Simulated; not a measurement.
Molecular dynamics of Na3C4N4O4, charge -1

The input (input.yaml):

```yaml
accuracy: low
crystal:
  lattice:
    - [-3.709314, -2.141574, 5.115523]
    - [3.709314, -2.141574, 5.115523]
    - [0.0, 4.283147, 5.115523]
  atoms:
    - { symbol: Na, position: [0.49476, 0.49476, 0.49476] }
    - { symbol: C, position: [0.999218, 0.999218, 0.999218] }
    - { symbol: "N", position: [0.077798, 0.077798, 0.077798] }
    - { symbol: O, position: [0.918225, 0.918225, 0.918225] }
    - { symbol: Na, position: [0.99476, 0.99476, 0.49476] }
    - { symbol: C, position: [0.499218, 0.499218, 0.999218] }
    - { symbol: "N", position: [0.577798, 0.577798, 0.077798] }
    - { symbol: O, position: [0.418225, 0.418225, 0.918225] }
    - { symbol: C, position: [0.499218, 0.999218, 0.499218] }
    - { symbol: "N", position: [0.577798, 0.077798, 0.577798] }
    - { symbol: O, position: [0.418225, 0.918225, 0.418225] }
    - { symbol: Na, position: [0.49476, 0.99476, 0.99476] }
    - { symbol: C, position: [0.999218, 0.499218, 0.499218] }
    - { symbol: "N", position: [0.077798, 0.577798, 0.577798] }
    - { symbol: O, position: [0.918225, 0.418225, 0.418225] }
total_charge: -1
basis:
  ecutwfc: 420.0
kpoints:
  mp_grid: { grid: [2, 2, 2] }
hamiltonian:
  xc: pbe
scf:
  occupations: { method: fermi_dirac, width: 0.05 }
  lower_state_search: "off"
md:
  timestep: 1.5
  n_steps: 100
  ensemble: nvt_langevin
  temperature: 1200.0
  initial_velocities: maxwell_boltzmann
  seed: 731524
  friction: 0.005
```

Command:

```bash
$ dft run input.yaml --threads 1 --pin off --max-ram 3072MiB --backend cpu --events-out ev --progress --plain --runs-dir out
```

It starts from an unrelaxed structure (largest force component 1.51 eV/Å).

Output, in part (step lines):

```
md step     0: t =     0.00 fs  T =  1120.0 K  F+E_penalty+E_count = -9269.20973576 eV  E_kin = 2.171568 eV  (11 SCF iters)
md step     1: t =     1.50 fs  T =  1057.8 K  F+E_penalty+E_count = -9269.13052451 eV  E_kin = 2.050946 eV  (10 SCF iters)
md step     2: t =     3.00 fs  T =   848.3 K  F+E_penalty+E_count = -9268.77943996 eV  E_kin = 1.644806 eV  (9 SCF iters)
md step     3: t =     4.50 fs  T =   707.1 K  F+E_penalty+E_count = -9268.57225891 eV  E_kin = 1.370916 eV  (9 SCF iters)
md step     4: t =     6.00 fs  T =   719.9 K  F+E_penalty+E_count = -9268.63350946 eV  E_kin = 1.395740 eV  (9 SCF iters)
md step     5: t =     7.50 fs  T =   791.3 K  F+E_penalty+E_count = -9268.64394941 eV  E_kin = 1.534198 eV  (8 SCF iters)
md step     6: t =     9.00 fs  T =   761.5 K  F+E_penalty+E_count = -9268.49045311 eV  E_kin = 1.476426 eV  (8 SCF iters)
md step     7: t =    10.50 fs  T =   780.4 K  F+E_penalty+E_count = -9268.44114269 eV  E_kin = 1.513087 eV  (8 SCF iters)
[... lines left out ...]
md step    99: t =   148.50 fs  T =   914.8 K  F+E_penalty+E_count = -9267.60306159 eV  E_kin = 1.773695 eV  (7 SCF iters)
md step   100: t =   150.00 fs  T =   889.8 K  F+E_penalty+E_count = -9267.44584566 eV  E_kin = 1.725229 eV  (10 SCF iters)
```

The steps, from the saved trajectory:

```
time (fs)  T (K)  potential energy less start (eV)
      0.0   1120                             0.000
      4.5    707                             0.637
      9.0    761                             0.719
     13.5   1016                             0.341
     18.0    682                             1.099
     22.5   1035                             0.660
     27.0    883                             0.839
     31.5    703                             1.048
     36.0    599                             1.143
     40.5    648                             1.256
     45.0    769                             1.179
     49.5    689                             1.214
     54.0   1077                             0.704
     58.5    856                             1.107
     63.0    535                             1.461
     67.5    762                             0.914
     72.0    661                             1.355
     76.5    873                             0.753
     81.0    872                             0.786
     85.5    740                             1.213
     90.0    732                             1.168
     94.5    579                             1.619
     99.0    816                             1.270
    103.5    972                             1.326
    108.0   1000                             1.271
    112.5    908                             1.413
    117.0    791                             1.507
    121.5    895                             1.424
    126.0    961                             1.457
    130.5   1182                             1.270
    135.0   1087                             1.376
    139.5    941                             1.482
    144.0    917                             1.523
    148.5    915                             1.607
```

All steps were run. The mean temperature of the second half is 26 % below the set value. A run of 0.15 ps of so small a system gives no equilibrium averages. Limits of this set-up: coarse k mesh, low accuracy level, charged cell in a uniform background, uncorrected.

Mean squared displacements from the first frame to the last, about the centre of mass: Na 0.13 Å², C 0.15 Å², N 0.21 Å², O 0.24 Å².

Last frame:

```xyz
15
Lattice="-3.7093 -2.1416 5.1155 3.7093 -2.1416 5.1155 0.0000 4.2831 5.1155" Properties=species:S:1:pos:R:3
Na 0.212 -0.585 7.412
C 0.060 -0.325 14.642
N 0.133 -0.569 0.484
O 0.309 -0.232 13.456
Na 0.454 -2.669 12.535
C -0.033 1.776 10.009
N 0.481 -2.761 5.872
O -0.434 1.937 8.892
C 2.073 -1.149 10.118
N -1.515 0.564 6.104
O 2.026 -0.973 8.875
Na 2.461 0.615 12.379
C -2.021 -1.168 10.260
N 1.727 1.152 6.254
O -1.837 -1.447 9.045
```

The run took 8.4 min on 1 CPU thread of a shared host.
